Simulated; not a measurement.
# Si started on a P site in zincblende AlP, 16 atoms, charge −1, part 3 of 3

PAW. Earlier steps stand in the parts before.

### Step 8. Changed settings: accuracy high

The input, in.yaml:

```yaml
accuracy: high
crystal:
  lattice:
    - [10.940000, 0.000000, 0.000000]
    - [0.000000, 5.470000, 0.000000]
    - [0.000000, 0.000000, 5.470000]
  atoms:
    - { symbol: Al, position: [0.996433, 0.000451, 0.005837] }
    - { symbol: Al, position: [0.500409, 0.992072, 0.002256] }
    - { symbol: Al, position: [0.251678, 0.488831, 0.001344] }
    - { symbol: Al, position: [0.746607, 0.495558, 0.990465] }
    - { symbol: Al, position: [0.248826, 0.998151, 0.514537] }
    - { symbol: Al, position: [0.751002, 0.002164, 0.498085] }
    - { symbol: Al, position: [0.001133, 0.510989, 0.498976] }
    - { symbol: Al, position: [0.503186, 0.503118, 0.488820] }
    - { symbol: P, position: [0.124255, 0.247136, 0.245064] }
    - { symbol: P, position: [0.374620, 0.752439, 0.256248] }
    - { symbol: P, position: [0.878845, 0.745392, 0.249103] }
    - { symbol: P, position: [0.378870, 0.258995, 0.748564] }
    - { symbol: P, position: [0.878543, 0.242645, 0.755524] }
    - { symbol: P, position: [0.118377, 0.755068, 0.743695] }
    - { symbol: P, position: [0.621107, 0.754327, 0.751112] }
    - { symbol: Si, position: [0.620740, 0.246401, 0.248463] }
kpoints:
  mp_grid: { grid: [2, 2, 2], shift: [0.5, 0.5, 0.5] }
hamiltonian:
  xc: pbesol
total_charge: -1
scf:
  occupations: { method: fermi_dirac, width: 0.01 }
  max_iter: 80
output:
  forces: true
  eigenvalues: true
  stress: true
```

Launch:

```
> dft run in.yaml --threads 8 --pin off --max-ram 13300MiB --runs-dir r --events-out ev --progress --plain
```

The log of the run:

```text
Pseudopotentials: kind: paw
Functional definition: PBEsol
  exchange = pbesol_x
  correlation = pbesol_c
Crystal: 16 atoms, lattice volume = 327.335 Å³
Basis set: ecut = 420 eV, 6409 PW (Γ), exchange–correlation on 180×90×90 points (8 copies of the dense FFT grid, shifted against one another)
Bands: 48, of which v1, the nominal top of the filled ones, is band 32 counted from 1 (31 counted from 0)
Symmetry: 1 space group operations
Space group: P1 (ITA 1), of the structure as read, at distance tolerance 6.9e-5 Å
k-points: 4 of 8 (time reversal used)
Non-local potential: Al, projectors of the file, l = 0: 2, l = 1: 2, l = 2: 1
Non-local potential: P, projectors of the file, l = 0: 2, l = 1: 2, l = 2: 2
Non-local potential: Si, projectors of the file, l = 0: 2, l = 1: 2, l = 2: 2
PAW form: soft (Blöchl's): semilocal exchange-correlation on the pseudo side does not see the compensation charge
PAW frozen core: Al, regenerated for the run's functional, and the local potential with it (the file was generated under x = pbe(κ = 0.804, μ = 0.2195149727645171), c = pbe(β = 0.06672455060314922))
PAW frozen core: P, regenerated for the run's functional, and the local potential with it (the file was generated under x = pbe(κ = 0.804, μ = 0.2195149727645171), c = pbe(β = 0.06672455060314922))
PAW frozen core: Si, regenerated for the run's functional, and the local potential with it (the file was generated under x = pbe(κ = 0.804, μ = 0.2195149727645171), c = pbe(β = 0.06672455060314922))
PAW one-centre angular grid: Al, 110 points (default); XC on 64 Gauss nodes
PAW one-centre angular grid: P, 110 points (default); XC on 64 Gauss nodes
PAW one-centre angular grid: Si, 110 points (default); XC on 64 Gauss nodes
Initial density: superposition of atomic densities (neutral atoms scaled as one to the charged cell's electrons: chi_scale 0, normalization atom), corrected by the library's trained network
Initial wavefunctions: pseudopotential atomic-orbital guess
Functional: x = pbesol(κ = 0.804, μ = 0.12345679012345678), c = pbesol(β = 0.046)
SCF iter   1: F=—  HF=-9999.012305 eV  |F-HF|=—  |Δ(HF+E_count)|=         —  Δρ=6.74e-3  dr2=4.56e-1  ethr=1.77e-3  ⟨swp⟩=10.5  Hψ=1212  notcnv=0  defer=14
preconditioner: auto → Resta (q_TF=auto, 2.079 Å⁻¹)  ε∞=5.0  [insulator: Δε(μ)=1.959 eV  Ē_g=8.180 eV  σ=0.010 eV  W_gap=1.00  n_scr=54 (ndim 8)  ℏωp=16.4 eV  f_vac=0.000  D(μ)=0.00/eV (n_scr^D=0)  ε∞_Penn≈5.0]
SCF iter   2: F=—  HF=-9998.910569 eV  |F-HF|=—  |Δ(HF+E_count)|=   1.02e-1  Δρ=2.82e-3  dr2=5.98e-2  ethr=7.13e-4  ⟨swp⟩=3.8  Hψ=322  notcnv=0  defer=36
SCF iter   3: F=—  HF=-9998.895327 eV  |F-HF|=—  |Δ(HF+E_count)|=   1.52e-2  Δρ=8.71e-4  dr2=4.49e-3  ethr=9.34e-5  ⟨swp⟩=4.0  Hψ=348  notcnv=0
automatic band count: iteration 3 solves 39 bands in place of 48: the levels show a gap, and the empty bands left out lie too high to hold charge; the band table lists the bands solved (type scf.n_extra_bands for more)
SCF iter   4: F=—  HF=-9998.894949 eV  |F-HF|=—  |Δ(HF+E_count)|=   3.78e-4  Δρ=2.52e-4  dr2=4.65e-4  ethr=7.02e-6  ⟨swp⟩=4.0  Hψ=286  notcnv=0
SCF iter   5: F=—  HF=-9998.895012 eV  |F-HF|=—  |Δ(HF+E_count)|=   6.27e-5  Δρ=6.77e-5  dr2=1.50e-5  ethr=7.27e-7  ⟨swp⟩=2.2  Hψ=270  notcnv=0
SCF iter   6: F=—  HF=-9998.894933 eV  |F-HF|=—  |Δ(HF+E_count)|=   7.90e-5  Δρ=1.10e-5  dr2=8.49e-7  ethr=2.34e-8  ⟨swp⟩=2.0  Hψ=263  notcnv=0
iter 7 met the thresholds in force, and the SCF goes on for the forces or the stress (scf.convergence.dr2_threshold)
SCF iter   7: F=-9998.894933 eV  HF=-9998.894933 eV  |F-HF|=2.21e-8  |Δ(HF+E_count)|=   1.31e-7  Δρ=3.06e-6  dr2=6.62e-8  ethr=1.56e-10  ⟨swp⟩=9.0  Hψ=812  notcnv=0
SCF iter   8: F=—  HF=-9998.894933 eV  |F-HF|=—  |Δ(HF+E_count)|=   1.27e-8  Δρ=8.68e-7  dr2=7.33e-9  ethr=1.04e-10  ⟨swp⟩=2.2  Hψ=241  notcnv=0
SCF iter   9: F=—  HF=-9998.894933 eV  |F-HF|=—  |Δ(HF+E_count)|=  5.77e-10  Δρ=2.42e-7  dr2=4.02e-10  ethr=1.15e-11  ⟨swp⟩=2.0  Hψ=222  notcnv=0
SCF iter  10: F=-9998.894933 eV  HF=-9998.894933 eV  |F-HF|=1.82e-12  |Δ(HF+E_count)|=  5.82e-11  Δρ=6.08e-8  dr2=2.40e-11  ethr=1.00e-12  ⟨swp⟩=5.0  Hψ=601  notcnv=0
SCF 1 converged in 10 iterations: F = -9998.894933 eV  dr2 = 2.40e-11
SCF converged after 10 iterations
Free energy (F): -9998.894933 eV
Harris-Foulkes:  -9998.894933 eV  (|F-HF|=1.82e-12)
Internal energy: -9998.894933 eV  (E = F + TS)
E sigma→0 (E₀):  -9998.894933 eV
Fermi energy:    6.313644 eV
--- Per-component energies (eV) ---
  E_band       = 39.372526
  E_kinetic    = 732.563597
  E_local      = -620.930433  (includes V_loc(G=0)·N_el)
  E_nonlocal   = 355.906261
  E_hartree    = 188.713690
  E_xc         = -807.168250
  E_vxc        = -717.993418  (∫ρ·V_xc dr)
  E_paw        = -8018.879420  (= ΣΔE_a)
  E_vpaw       = -87.600901  (= ΣTr[D̂ρ^β])
  E_aug_tail   = 0.000006  (compensation charges beyond the density's cutoff)
  E_ewald      = -1829.607729
  E_core_change = 0.507345  (= ΣΔE_core)
  E_smearing   = -0.000000  (= −TS)
  E_closure    = 0.000000  (closes the sum)
  E_deformation_potential = -12.067882  (in the stress; not in F)
  Σ components = -9998.894933   (vs F -9998.894933, Δ=0.00e0)
--- Forces (eV/Å), atoms counted from 1 ---
  atom   1  Al     0.31005214    -0.08559041     0.02984343
  atom   2  Al    -0.34334450     0.33082649    -0.11673304
  atom   3  Al    -0.10676821     0.67547042    -0.03561691
  atom   4  Al     0.00753245     0.08122045     0.30034529
  atom   5  Al     0.30032742     0.53835432    -0.61905627
  atom   6  Al    -0.14873548    -0.16442768     0.09306012
  atom   7  Al    -0.22349112    -1.13347145    -0.17568949
  atom   8  Al    -0.11236158     0.22203016     0.56131353
  atom   9  P      0.11205081     0.01898685     0.59792722
  atom  10  P     -0.80007178    -0.10444819    -0.25619491
  atom  11  P     -0.65864069     0.01354380    -0.13619568
  atom  12  P     -0.36409607    -0.51227219    -0.00577496
  atom  13  P     -0.00947609     0.65459637    -0.61280189
  atom  14  P      0.72022559    -0.22597177     1.01550861
  atom  15  P      0.55123848    -0.26846596    -0.45037473
  atom  16  Si     0.76555987    -0.04038114    -0.18956031
  max |Σ_I F_I| component: 1.23e-6 eV/Å
--- Stress (GPa, compression-positive) ---
       -0.202167      -0.076468      -0.159434
       -0.076467       1.100777       0.191749
       -0.159434       0.191753       1.156081
  P = ⅓ Tr σ = 0.6849 GPa (6.849 kbar)
--- Band table (eV) ---
  k-point 0: bands = ["-6.1565", "-5.6215", "-5.0016", "-4.8905", "-4.7200", "-4.6563", "-4.4556", "-2.2007", "-0.3530", "-0.2111", "-0.1045", "0.2241", "0.4070", "0.4555", "1.2168", "1.6837", "2.1135", "2.1903", "2.2674", "2.4445", "2.6292", "2.9390", "3.0928", "3.1520", "3.4171", "3.4843", "3.6621", "3.7323", "4.2777", "4.4509", "4.8137", "5.4067", "7.2282", "7.5165", "7.5797", "7.9100", "7.9928", "8.0885", "8.3190"]
  k-point 1: bands = ["-6.1573", "-5.6183", "-4.9930", "-4.8705", "-4.7646", "-4.6580", "-4.4471", "-2.1739", "-0.3203", "-0.2341", "-0.1156", "0.2509", "0.3376", "0.4282", "1.2432", "1.6602", "2.1232", "2.1571", "2.2650", "2.4893", "2.6373", "2.9778", "3.0235", "3.1655", "3.3938", "3.5914", "3.6440", "3.7742", "4.2880", "4.4642", "4.8382", "5.2825", "7.2264", "7.5350", "7.5773", "7.9432", "7.9939", "8.0242", "8.3163"]
  k-point 2: bands = ["-6.1579", "-5.6154", "-5.0001", "-4.8694", "-4.7629", "-4.6576", "-4.4454", "-2.1730", "-0.3199", "-0.2349", "-0.1241", "0.2627", "0.3375", "0.4202", "1.2387", "1.6658", "2.0929", "2.2665", "2.2968", "2.3952", "2.6286", "2.9549", "3.0362", "3.1635", "3.3798", "3.5706", "3.6607", "3.7820", "4.2901", "4.5119", "4.8055", "5.2843", "7.2254", "7.5176", "7.5555", "7.9438", "8.0076", "8.0850", "8.2822"]
  k-point 3: bands = ["-6.1569", "-5.6193", "-5.0002", "-4.8988", "-4.7214", "-4.6565", "-4.4475", "-2.2049", "-0.3476", "-0.2156", "-0.0967", "0.2432", "0.3884", "0.4421", "1.2417", "1.6630", "2.1463", "2.1807", "2.2772", "2.3633", "2.6439", "2.9708", "3.1101", "3.1676", "3.4000", "3.4919", "3.6565", "3.7081", "4.2794", "4.4818", "4.7919", "5.4075", "7.2287", "7.5166", "7.5905", "7.9366", "7.9878", "8.0594", "8.2934"]
```

Wall time 2 s (8 threads of AMD EPYC 7R43, shared host); peak memory 0.73 GiB.

Against the first run: energy 0.0 meV/atom; forces by 0.000 eV/Å rms; frontier spacing 1.82 eV (base 1.82).

### Step 9. Summary of results

This closing draws on all 3 parts.

| settings | status | cycles | time | energy from base (meV/atom) | forces from base (eV/Å rms) | filled to empty level on the mesh (eV) |
| --- | --- | --- | --- | --- | --- | --- |
| base | converged | 7 | 2.2 s (8 CPU threads) | 0 | 0 | 1.82 |
| mixer msr1, functional Hartree–Fock, at most 9 cycles | converged | 24 | 53 s (8 CPU threads) | - | 0.119 | 8.14 |
| at most 9 cycles | converged | 7 | 1.6 s (8 CPU threads) | 0.0 | 0.000 | 1.82 |
| smearing width 0.1 eV, density threshold 0.001 eV | converged, settings too loose | 6 | 2 s (8 CPU threads) | 0.0 | 0.000 | 1.82 |
| occupations Fermi–Dirac, density cutoff ratio 1 | converged, settings too loose | 7 | 1.6 s (8 CPU threads) | +1.5 | 0.002 | 1.82 |
| charge changed by 6 | converged | 9 | 1.9 s (8 CPU threads) | - | 0.516 | - |
| accuracy high | converged | 10 | 2 s (8 CPU threads) | 0.0 | 0.000 | 1.82 |

Among these variants the forces move most with charge changed by 6 (0.516 eV/Å rms).
